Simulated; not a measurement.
# Mg3CdF8: the cell at several levels of theory, part 3 of 3

The system is Mg3CdF8 in the fluorite host structure, a generated structure that needn't be the ground state.

Plane waves.

**4. Relaxing with PBEsol**

The cell of step 2 is the starting point.

Input file input.yaml:

```yaml
crystal:
  lattice:
    - [3.6176491823, -5.1591932957, 0.0]
    - [3.6176491823, 5.1591932957, 0.0]
    - [0.0, 0.0, 3.6227220524]
  atoms:
    - { symbol: Mg, position: [0.0, 0.0, 0.0] }
    - { symbol: F, position: [0.3601751478, 0.6398248522, 0.5] }
    - { symbol: F, position: [0.1205046067, 0.8794953933, 0.5] }
    - { symbol: Mg, position: [0.5, 0.0, 0.5] }
    - { symbol: F, position: [0.8914790588, 0.6329499245, 0.0] }
    - { symbol: F, position: [0.6329499245, 0.8914790588, 0.0] }
    - { symbol: Mg, position: [0.0, 0.5, 0.5] }
    - { symbol: F, position: [0.3670500755, 0.1085209412, 0.0] }
    - { symbol: F, position: [0.1085209412, 0.3670500755, 0.0] }
    - { symbol: Cd, position: [0.5, 0.5, 0.0] }
    - { symbol: F, position: [0.8794953933, 0.1205046067, 0.5] }
    - { symbol: F, position: [0.6398248522, 0.3601751478, 0.5] }
kpoints:
  mp_grid: { grid: [4, 4, 6] }
hamiltonian:
  xc: pbesol
scf:
  occupations: { method: fermi_dirac, width: 0.02 }
relax:
  f_tol: 0.005
  cell: {}
```

The program printed:

```text
Engine: dft, x86_64-unknown-linux-gnu
Pseudopotentials: kind: paw
Pseudopotential: Mg, paw, valence charge 10, recommended cutoff 420 eV (normal), Mg.paw
Pseudopotential: F, paw, valence charge 7, recommended cutoff 420 eV (normal), F.paw
Pseudopotential: Cd, paw, valence charge 20, recommended cutoff 420 eV (normal), Cd.paw
Functional definition: PBEsol
  exchange = pbesol_x
  correlation = pbesol_c
Crystal: 12 atoms, lattice volume = 135.230 Å³
Basis set: ecut = 420 eV, 2617 PW (Γ), exchange–correlation on 90×90×50 points (8 copies of the dense FFT grid, shifted against one another)
Bands: 65, of which v1, the nominal top of the filled ones, is band 53 counted from 1 (52 counted from 0)
Symmetry: 8 space group operations
Space group: Cmmm (ITA 65), of the structure as read, at distance tolerance 5.1e-5 Å
k-points: 28 of 96
Non-local potential: Mg, projectors of the file, l = 0: 3, l = 1: 2, l = 2: 1
Non-local potential: F, projectors of the file, l = 0: 2, l = 1: 2, l = 2: 1
Non-local potential: Cd, projectors of the file, l = 0: 3, l = 1: 2, l = 2: 2, l = 3: 1
PAW form: soft (Blöchl's): semilocal exchange-correlation on the pseudo side does not see the compensation charge
PAW frozen core: Mg, regenerated for the run's functional, and the local potential with it (the file was generated under x = pbe(κ = 0.804, μ = 0.2195149727645171), c = pbe(β = 0.06672455060314922))
PAW frozen core: F, regenerated for the run's functional, and the local potential with it (the file was generated under x = pbe(κ = 0.804, μ = 0.2195149727645171), c = pbe(β = 0.06672455060314922))
PAW frozen core: Cd, regenerated for the run's functional, and the local potential with it (the file was generated under x = pbe(κ = 0.804, μ = 0.2195149727645171), c = pbe(β = 0.06672455060314922))
PAW one-centre angular grid: Mg, 110 points (default); XC on 64 Gauss nodes
PAW one-centre angular grid: F, 110 points (default); XC on 64 Gauss nodes
PAW one-centre angular grid: Cd, 590 points (default); XC on 64 Gauss nodes
Initial density: superposition of atomic densities (neutral atoms: chi_scale 0, normalization atom), corrected by the library's trained network
Initial wavefunctions: pseudopotential atomic-orbital guess
Functional: x = pbesol(κ = 0.804, μ = 0.12345679012345678), c = pbesol(β = 0.046)
SCF iter   1: F=—  HF=-20338.212818 eV  |F-HF|=—  |Δ(HF+E_count)|=         —  Δρ=1.57e-2  dr2=2.08e-1  ethr=1.77e-3  ⟨swp⟩=6.5  Hψ=7020  notcnv=0  defer=29
preconditioner: auto → Resta (q_TF=auto, 2.620 Å⁻¹)  ε∞=3.5  [insulator: Δε(μ)=4.319 eV  Ē_g=17.471 eV  σ=0.020 eV  W_gap=1.00  n_scr=36 (ndim 8)  ℏωp=27.5 eV  f_vac=0.101  D(μ)=0.00/eV (n_scr^D=0)  ε∞_Penn≈3.5]
SCF iter   2: F=—  HF=-20338.146856 eV  |F-HF|=—  |Δ(HF+E_count)|=   6.60e-2  Δρ=2.40e-3  dr2=2.99e-3  ethr=1.96e-4  ⟨swp⟩=2.0  Hψ=3386  notcnv=0  defer=84
SCF iter   3: F=—  HF=-20338.147272 eV  |F-HF|=—  |Δ(HF+E_count)|=   4.16e-4  Δρ=1.05e-3  dr2=9.42e-4  ethr=2.82e-6  ⟨swp⟩=2.0  Hψ=3014  notcnv=0  defer=84
SCF iter   4: F=—  HF=-20338.147820 eV  |F-HF|=—  |Δ(HF+E_count)|=   5.48e-4  Δρ=5.64e-4  dr2=2.86e-4  ethr=8.89e-7  ⟨swp⟩=1.0  Hψ=1736  notcnv=0  defer=84
SCF iter   5: F=—  HF=-20338.146945 eV  |F-HF|=—  |Δ(HF+E_count)|=   8.75e-4  Δρ=1.34e-4  dr2=1.84e-5  ethr=2.70e-7  ⟨swp⟩=2.2  Hψ=2981  notcnv=0  defer=84
SCF iter   6: F=—  HF=-20338.147539 eV  |F-HF|=—  |Δ(HF+E_count)|=   5.94e-4  Δρ=3.74e-5  dr2=1.89e-6  ethr=1.74e-8  ⟨swp⟩=2.0  Hψ=3192  notcnv=0  defer=84
SCF iter   7: F=—  HF=-20338.147541 eV  |F-HF|=—  |Δ(HF+E_count)|=   1.80e-6  Δρ=1.19e-5  dr2=1.35e-7  ethr=1.78e-9  ⟨swp⟩=2.0  Hψ=2714  notcnv=0  defer=84
SCF iter   8: F=-20338.147541 eV  HF=-20338.147541 eV  |F-HF|=3.06e-8  |Δ(HF+E_count)|=   2.65e-7  Δρ=3.68e-6  dr2=1.74e-8  ethr=9.43e-11  ⟨swp⟩=4.0  Hψ=5871  notcnv=0
SCF 1 converged in 8 iterations: F = -20338.147541 eV  dr2 = 1.74e-8
relax step   1: F+E_penalty+E_count = -20338.14754089 eV  Δ(F+E_penalty+E_count) = +0.000e0 eV  max|allowed force component| = 9.825e-2 eV/Å  Δτ_max = 0.0000 Å  P = -4.214 GPa  Ω = 135.230 Å³  (8 SCF iters, dr2 threshold 1.00e-7 eV, accepted)
Crystal: 12 atoms, lattice volume = 132.072 Å³
Basis set: ecut = 420 eV, 2539 PW (Γ), exchange–correlation on 90×90×50 points (8 copies of the dense FFT grid, shifted against one another)
Initial density: handed on by an earlier stage of this run
Initial wavefunctions: those handed on with the density
iter 1 solved again at ethr=1.15e-5 eV; its pass at ethr=3.10e-3 eV (dr2=1.22e-2 eV) is discarded
SCF iter   1: F=—  HF=-20338.225894 eV  |F-HF|=—  |Δ(HF+E_count)|=         —  Δρ=2.86e-3  dr2=1.20e-2  ethr=1.15e-5  ⟨swp⟩=3.4  Hψ=7553  notcnv=0
preconditioner: auto → Resta (q_TF=auto, 2.630 Å⁻¹)  ε∞=3.4  [insulator: Δε(μ)=4.621 eV  Ē_g=17.816 eV  σ=0.020 eV  W_gap=1.00  n_scr=36 (ndim 8)  ℏωp=27.8 eV  f_vac=0.093  D(μ)=0.00/eV (n_scr^D=0)  ε∞_Penn≈3.4]
SCF iter   2: F=—  HF=-20338.222316 eV  |F-HF|=—  |Δ(HF+E_count)|=   3.58e-3  Δρ=1.45e-3  dr2=2.65e-3  ethr=1.14e-5  ⟨swp⟩=2.1  Hψ=3028  notcnv=0
SCF iter   3: F=—  HF=-20338.221848 eV  |F-HF|=—  |Δ(HF+E_count)|=   4.68e-4  Δρ=4.50e-4  dr2=3.79e-4  ethr=2.50e-6  ⟨swp⟩=2.0  Hψ=2933  notcnv=0
SCF iter   4: F=—  HF=-20338.221340 eV  |F-HF|=—  |Δ(HF+E_count)|=   5.08e-4  Δρ=1.92e-4  dr2=4.20e-5  ethr=3.58e-7  ⟨swp⟩=2.0  Hψ=2644  notcnv=0
SCF iter   5: F=—  HF=-20338.221348 eV  |F-HF|=—  |Δ(HF+E_count)|=   7.47e-6  Δρ=7.56e-5  dr2=5.54e-6  ethr=3.97e-8  ⟨swp⟩=2.0  Hψ=3092  notcnv=0
SCF iter   6: F=-20338.221356 eV  HF=-20338.221355 eV  |F-HF|=8.07e-7  |Δ(HF+E_count)|=   7.20e-6  Δρ=2.02e-5  dr2=4.73e-7  ethr=1.13e-9  ⟨swp⟩=4.0  Hψ=5936  notcnv=0
SCF 2 converged in 6 iterations: F = -20338.221356 eV  dr2 = 4.73e-7
relax step   2: F+E_penalty+E_count = -20338.22135568 eV  Δ(F+E_penalty+E_count) = -7.381e-2 eV  max|allowed force component| = 6.953e-2 eV/Å  Δτ_max = 0.0148 Å  P = -1.551 GPa  Ω = 132.072 Å³  energy of the carried Pulay correction = +1.562e-2 eV  (6 SCF iters, dr2 threshold 1.20e-6 eV, accepted)
Crystal: 12 atoms, lattice volume = 130.153 Å³
Basis set: ecut = 420 eV, 2509 PW (Γ), exchange–correlation on 90×90×50 points (8 copies of the dense FFT grid, shifted against one another)
iter 1 solved again at ethr=3.88e-6 eV; its pass at ethr=3.10e-3 eV (dr2=4.12e-3 eV) is discarded
SCF iter   1: F=—  HF=-20338.243119 eV  |F-HF|=—  |Δ(HF+E_count)|=         —  Δρ=1.64e-3  dr2=4.05e-3  ethr=3.88e-6  ⟨swp⟩=2.9  Hψ=7681  notcnv=0
preconditioner: auto → Resta (q_TF=auto, 2.637 Å⁻¹)  ε∞=3.4  [insulator: Δε(μ)=4.673 eV  Ē_g=17.952 eV  σ=0.020 eV  W_gap=1.00  n_scr=36 (ndim 8)  ℏωp=28.0 eV  f_vac=0.092  D(μ)=0.00/eV (n_scr^D=0)  ε∞_Penn≈3.4]
SCF iter   2: F=—  HF=-20338.242252 eV  |F-HF|=—  |Δ(HF+E_count)|=   8.67e-4  Δρ=8.84e-4  dr2=9.45e-4  ethr=3.82e-6  ⟨swp⟩=2.0  Hψ=2968  notcnv=0
SCF iter   3: F=—  HF=-20338.242036 eV  |F-HF|=—  |Δ(HF+E_count)|=   2.15e-4  Δρ=3.10e-4  dr2=1.55e-4  ethr=8.91e-7  ⟨swp⟩=2.4  Hψ=2692  notcnv=0
SCF iter   4: F=—  HF=-20338.242017 eV  |F-HF|=—  |Δ(HF+E_count)|=   1.90e-5  Δρ=1.26e-4  dr2=2.00e-5  ethr=1.46e-7  ⟨swp⟩=2.0  Hψ=2663  notcnv=0
SCF iter   5: F=—  HF=-20338.242021 eV  |F-HF|=—  |Δ(HF+E_count)|=   4.16e-6  Δρ=4.92e-5  dr2=2.76e-6  ethr=1.88e-8  ⟨swp⟩=2.0  Hψ=2846  notcnv=0
SCF iter   6: F=-20338.242025 eV  HF=-20338.242025 eV  |F-HF|=1.93e-7  |Δ(HF+E_count)|=   3.04e-6  Δρ=2.10e-5  dr2=3.32e-7  ethr=1.13e-9  ⟨swp⟩=4.0  Hψ=5933  notcnv=0
SCF 3 converged in 6 iterations: F = -20338.242025 eV  dr2 = 3.32e-7
relax step   3: F+E_penalty+E_count = -20338.24202473 eV  Δ(F+E_penalty+E_count) = -2.067e-2 eV  max|allowed force component| = 3.401e-2 eV/Å  Δτ_max = 0.0082 Å  P = +0.044 GPa  Ω = 130.153 Å³  energy of the carried Pulay correction = +2.530e-2 eV  (6 SCF iters, dr2 threshold 1.20e-6 eV, accepted)
[... 9 lines left out ...]
relax step   4: F+E_penalty+E_count = -20338.24201102 eV  Δ(F+E_penalty+E_count) = +1.371e-5 eV  max|allowed force component| = 4.341e-3 eV/Å  Δτ_max = 0.0033 Å  P = +0.005 GPa  Ω = 130.188 Å³  energy of the carried Pulay correction = +2.512e-2 eV  (5 SCF iters, dr2 threshold 7.23e-8 eV, accepted)
[... 11 lines left out ...]
relax step   5: F+E_penalty+E_count = -20338.22207202 eV  Δ(F+E_penalty+E_count) = +1.994e-2 eV  max|allowed force component| = 4.690e-3 eV/Å  Δτ_max = 0.0000 Å  P = -0.333 GPa  Ω = 130.188 Å³  stress off target by 3.40e-1 GPa  SCF on the basis re-selected at this cell (its energy is not comparable with the rows above)  (6 SCF iters)
[... 10 lines left out ...]
relax step   6: F+E_penalty+E_count = -20338.22430572 eV  Δ(F+E_penalty+E_count) = -2.234e-3 eV  max|allowed force component| = 1.079e-3 eV/Å  Δτ_max = 0.0009 Å  P = -0.010 GPa  Ω = 129.822 Å³  energy of the carried Pulay correction = +1.831e-3 eV  (5 SCF iters, dr2 threshold 2.89e-7 eV, accepted)
iter 1 solved again at ethr=3.81e-8 eV; its pass at ethr=3.10e-3 eV (dr2=4.04e-5 eV) is discarded
SCF iter   1: F=—  HF=-20338.222371 eV  |F-HF|=—  |Δ(HF+E_count)|=         —  Δρ=3.93e-5  dr2=3.42e-7  ethr=3.81e-8  ⟨swp⟩=4.2  Hψ=14670  notcnv=0
preconditioner: auto → Resta (q_TF=auto, 2.638 Å⁻¹)  ε∞=3.4  [insulator: Δε(μ)=4.694 eV  Ē_g=17.985 eV  σ=0.020 eV  W_gap=1.00  n_scr=36 (ndim 8)  ℏωp=28.0 eV  f_vac=0.092  D(μ)=0.00/eV (n_scr^D=0)  ε∞_Penn≈3.4]
SCF iter   2: F=—  HF=-20338.222508 eV  |F-HF|=—  |Δ(HF+E_count)|=   1.37e-4  Δρ=1.82e-5  dr2=9.33e-8  ethr=3.23e-10  ⟨swp⟩=3.0  Hψ=3804  notcnv=0
SCF iter   3: F=—  HF=-20338.222508 eV  |F-HF|=—  |Δ(HF+E_count)|=   8.40e-8  Δρ=5.37e-6  dr2=2.26e-8  ethr=8.80e-11  ⟨swp⟩=2.0  Hψ=3265  notcnv=0
SCF iter   4: F=—  HF=-20338.222508 eV  |F-HF|=—  |Δ(HF+E_count)|=   1.63e-8  Δρ=2.23e-6  dr2=4.42e-9  ethr=2.13e-11  ⟨swp⟩=2.0  Hψ=2829  notcnv=0
SCF iter   5: F=—  HF=-20338.222508 eV  |F-HF|=—  |Δ(HF+E_count)|=   4.73e-9  Δρ=9.30e-7  dr2=1.02e-9  ethr=4.17e-12  ⟨swp⟩=2.0  Hψ=2852  notcnv=0
SCF iter   6: F=—  HF=-20338.222508 eV  |F-HF|=—  |Δ(HF+E_count)|=   1.89e-9  Δρ=4.94e-7  dr2=2.14e-10  ethr=1.00e-12  ⟨swp⟩=2.0  Hψ=2856  notcnv=0
SCF iter   7: F=-20338.222508 eV  HF=-20338.222508 eV  |F-HF|=3.64e-12  |Δ(HF+E_count)|=  1.67e-10  Δρ=1.54e-7  dr2=1.54e-11  ethr=1.00e-12  ⟨swp⟩=4.6  Hψ=6438  notcnv=0
SCF 7 converged in 7 iterations: F = -20338.222508 eV  dr2 = 1.54e-11
relax step   7: F+E_penalty+E_count = -20338.22250813 eV  Δ(F+E_penalty+E_count) = +1.798e-3 eV  max|allowed force component| = 1.081e-3 eV/Å  Δτ_max = 0.0000 Å  P = -0.028 GPa  Ω = 129.822 Å³  stress off target by 4.42e-2 GPa  SCF on the basis re-selected at this cell (its energy is not comparable with the rows above)  (7 SCF iters)
basis re-selected at this cell: Δ(F+E_penalty+E_count) = +1.798e-3 eV, ΔP = -0.017 GPa vs the last step (what re-selecting the basis moved, of the pressure what is left beyond the Pulay correction that the steps carried, after the strain that the cell walked since its last selection, with what the two solves' SCF thresholds leave and, on support functions, any second-order correction that the steps lacked; it is no measure of the basis error at this ecutwfc). This SCF's stress stands 4.42e-2 GPa from its target on what of the cell is left free (relax.cell.stress_tol is 5.00e-2 GPa) and its largest allowed force component is 1.08e-3 eV/Å (relax.f_tol is 5.00e-3 eV/Å): within both
SCF converged after 7 iterations
Free energy (F): -20338.222508 eV
Harris-Foulkes:  -20338.222508 eV  (|F-HF|=3.64e-12)
Internal energy: -20338.222508 eV  (E = F + TS)
E sigma→0 (E₀):  -20338.222508 eV
Fermi energy:    7.157001 eV
--- Per-component energies (eV) ---
  E_band       = -1636.149022
  E_kinetic    = 2394.770491
  E_local      = -11766.067600  (includes V_loc(G=0)·N_el)
  E_nonlocal   = 917.763760
  E_hartree    = 4561.379627
  E_xc         = -893.936792
  E_vxc        = -1148.636876  (∫ρ·V_xc dr)
  E_paw        = -6413.145009  (= ΣΔE_a)
  E_vpaw       = -1156.754349  (= ΣTr[D̂ρ^β])
  E_aug_tail   = 0.016299  (compensation charges beyond the density's cutoff)
  E_ewald      = -9139.861373
  E_core_change = 0.858088  (= ΣΔE_core)
  E_smearing   = -0.000000  (= −TS)
  E_closure    = -0.000000  (closes the sum)
  Σ components = -20338.222508   (vs F -20338.222508, Δ=0.00e0)
--- Forces (eV/Å), atoms counted from 1 ---
  atom   1  Mg    -0.00000000     0.00000000     0.00000000
  atom   2  F     -0.00000000     0.00094297    -0.00000000
  atom   3  F     -0.00000000     0.00082757    -0.00000000
  atom   4  Mg     0.00000000     0.00000000     0.00000000
  atom   5  F     -0.00108149    -0.00032672    -0.00000000
  atom   6  F     -0.00108149     0.00032672     0.00000000
  atom   7  Mg     0.00000000     0.00000000     0.00000000
  atom   8  F      0.00108149    -0.00032672    -0.00000000
  atom   9  F      0.00108149     0.00032672     0.00000000
  atom  10  Cd    -0.00000000     0.00000000     0.00000000
  atom  11  F      0.00000000    -0.00082757     0.00000000
  atom  12  F      0.00000000    -0.00094297     0.00000000
  max |Σ_I F_I| component: 5.96e-19 eV/Å
--- Stress (GPa, compression-positive) ---
       -0.021446       0.000000       0.000000
        0.000000      -0.017822      -0.000000
        0.000000      -0.000000      -0.044200
  P = ⅓ Tr σ = -0.0278 GPa (-0.278 kbar)
--- Band table (eV; the first three rows and the last of 28) ---
  k-point 0: bands = ["-93.5529", "-66.8412", "-66.8409", "-66.5525", "-54.7230", "-54.6890", "-54.6821", "-33.8022", "-33.7980", "-33.7830", "-33.7824", "-33.7820", "-33.7762", "-33.5146", "-33.4950", "-33.4881", "-16.4877", "-15.9744", "-15.6807", "-15.6244", "-15.4634", "-15.4564", "-14.9659", "-14.5217", "-0.7368", "-0.6819", "-0.3970", "-0.3269", "0.1969", "0.7871", "1.3108", "1.3777", "1.7858", "1.9300", "2.1450", "2.3782", "2.4189", "2.5193", "2.6397", "2.7052", "2.7696", "2.8050", "2.8916", "3.0083", "3.1758", "3.7924", "3.8408", "3.9812", "4.0118", "4.0888", "4.5151", "4.6296", "4.6935", "9.4853", "13.8626", "14.5045", "15.0927", "15.7158", "16.0595", "16.4115", "17.0268", "18.5243", "18.9020", "18.9848", "20.5964"]
  k-point 1: bands = ["-93.5529", "-66.8411", "-66.8409", "-66.5525", "-54.7238", "-54.6890", "-54.6820", "-33.8019", "-33.7977", "-33.7845", "-33.7841", "-33.7827", "-33.7760", "-33.5146", "-33.4946", "-33.4903", "-16.4080", "-15.9566", "-15.6811", "-15.6068", "-15.4504", "-15.4301", "-15.0093", "-14.5841", "-0.6291", "-0.5109", "-0.3572", "-0.3389", "0.0136", "0.6603", "1.4311", "1.4548", "1.5209", "1.6054", "1.8322", "2.0297", "2.3059", "2.3347", "2.5549", "2.6783", "2.7842", "2.9934", "3.1260", "3.4095", "3.4767", "3.6465", "3.9703", "4.0101", "4.0279", "4.1148", "4.2639", "4.5604", "4.6936", "10.0701", "14.0692", "14.7750", "15.4599", "15.9364", "16.0812", "16.8172", "16.9989", "17.8635", "19.1610", "19.1949", "19.7953"]
  k-point 2: bands = ["-93.5528", "-66.8410", "-66.8408", "-66.5523", "-54.7256", "-54.6889", "-54.6818", "-33.8013", "-33.7969", "-33.7888", "-33.7883", "-33.7822", "-33.7756", "-33.5144", "-33.4945", "-33.4938", "-16.2053", "-15.9237", "-15.7208", "-15.5714", "-15.4382", "-15.3345", "-15.1006", "-14.7353", "-0.4769", "-0.3311", "-0.2909", "-0.2715", "-0.0917", "0.5932", "0.8502", "1.1631", "1.2962", "1.6103", "1.6642", "1.9946", "2.1578", "2.4241", "2.4348", "2.7892", "2.8739", "2.9533", "2.9965", "3.0414", "3.1768", "3.4886", "3.9803", "4.1179", "4.3735", "4.3933", "4.4712", "4.5639", "4.6772", "11.3575", "14.2632", "15.5601", "15.6149", "16.1923", "16.5107", "16.9776", "17.2359", "17.8860", "18.6254", "18.6848", "19.4276"]
  k-point 27: bands = ["-93.5528", "-66.8409", "-66.8407", "-66.5523", "-54.7264", "-54.6888", "-54.6817", "-33.8010", "-33.7966", "-33.7910", "-33.7905", "-33.7820", "-33.7754", "-33.5143", "-33.4965", "-33.4934", "-15.9834", "-15.9588", "-15.7170", "-15.5645", "-15.5196", "-15.2541", "-15.1449", "-14.8468", "-0.6355", "-0.4822", "-0.2242", "-0.1097", "-0.0661", "0.8080", "1.0779", "1.2943", "1.3040", "1.3499", "1.3953", "2.0464", "2.0812", "2.2373", "2.4028", "2.6541", "2.6794", "2.8504", "2.8675", "3.0052", "3.1083", "3.4894", "3.6313", "4.3726", "4.4830", "4.6253", "4.6405", "4.6683", "4.7005", "12.5008", "14.0828", "15.4239", "15.7035", "15.9311", "15.9527", "16.1122", "16.5243", "17.0770", "17.1394", "20.2765", "20.5880"]
--- Relaxed structure (5 steps of the walk, 5 accepted, 2 SCFs on fresh bases) ---
  F+E_penalty+E_count = -20338.22250813 eV   max|allowed force component| = 1.081e-3 eV/Å   (the final SCF, on the basis selected at the relaxed cell)
  cell:  # Å, volume = 129.8219 Å³
    - [3.5698138653020868, -5.087858783773737, 7.822676786685045e-18]
    - [3.5698138653020868, 5.087858783773737, -7.822676786685045e-18]
    - [-4.571733787295525e-34, -5.4929873876873984e-18, 3.5738594051498556]
  atoms:
    - { symbol: Mg, position: [-7.83095537340303e-21, 2.2815854652610928e-20, 7.960531976519748e-36] }
    - { symbol: F, position: [0.36079333810965686, 0.639206661890343, 0.5] }
    - { symbol: F, position: [0.12081788435268204, 0.879182115647318, 0.5] }
    - { symbol: Mg, position: [0.5, -2.748566897999244e-17, 0.5] }
    - { symbol: F, position: [0.8911419701543654, 0.6327845352827205, 1.357362567159887e-20] }
    - { symbol: F, position: [0.6327845352827205, 0.8911419701543654, -1.3573625671599255e-20] }
    - { symbol: Mg, position: [-2.8025482251265386e-17, 0.5, 0.5] }
    - { symbol: F, position: [0.3672154647172794, 0.10885802984563447, 1.357362567159887e-20] }
    - { symbol: F, position: [0.10885802984563447, 0.3672154647172794, -1.3573625671599255e-20] }
    - { symbol: Cd, position: [0.49999999999999994, 0.49999999999999994, -1.1978181895961668e-34] }
    - { symbol: F, position: [0.879182115647318, 0.12081788435268204, 0.5] }
    - { symbol: F, position: [0.639206661890343, 0.36079333810965686, 0.5] }
```

Wall time 15 s (1 × NVIDIA H100 80GB HBM3 with 2 threads of AMD EPYC 7R13 (Zen 3), shared host); peak host memory 1.2 GiB.

The path of the relaxation:

```tsv
step	energy change (meV/atom)	largest force (eV/Å)	pressure (GPa)	volume (Å³/atom)
1	0.0	0.0982	-4.21	11.269
2	-6.2	0.0695	-1.55	11.006
3	-7.9	0.0340	0.04	10.846
4	-7.9	0.0043	0.01	10.849
5	-6.2	0.0047	-0.33	10.849
6	-6.4	0.0011	-0.01	10.818
7	-6.2	0.0011	-0.03	10.818
```

Steps 5, 7 solve the same cell on a plane-wave basis chosen anew, so the energy can jump there without a move.

The table lists every geometry solved, with passes on a fresh basis, whose energies don't compare exactly with the rows above.

```
                       before   after   change
                a (Å)   7.235   7.140  -1.32 %
                b (Å)  10.318  10.176  -1.38 %
                c (Å)   3.623   3.574  -1.35 %
     volume (Å³/atom)  11.269  10.818  -4.00 %
shortest distance (Å)   2.136   2.111  -1.18 %
          space group    Cmmm    Cmmm     same
```

**5. The cells side by side**

What follows sums up all 3 parts.

| level | a (Å) | b (Å) | c (Å) | volume (Å³/atom) | space group | SCF geometries |
| --- | --- | --- | --- | --- | --- | --- |
| PBE | 7.235 | 10.318 | 3.623 | 11.269 | Cmmm | 9 |
| r2SCAN | 7.124 | 10.160 | 3.565 | 10.753 | Cmmm | 6 |
| PBEsol | 7.140 | 10.176 | 3.574 | 10.818 | Cmmm | 7 |

What this shows: The first relaxation changed the volume by +8.1 % from the start. The volume runs from r2SCAN (least) to PBE (most), a spread of 4.8 %, or 1.6 % in length if all axes shared it alike.
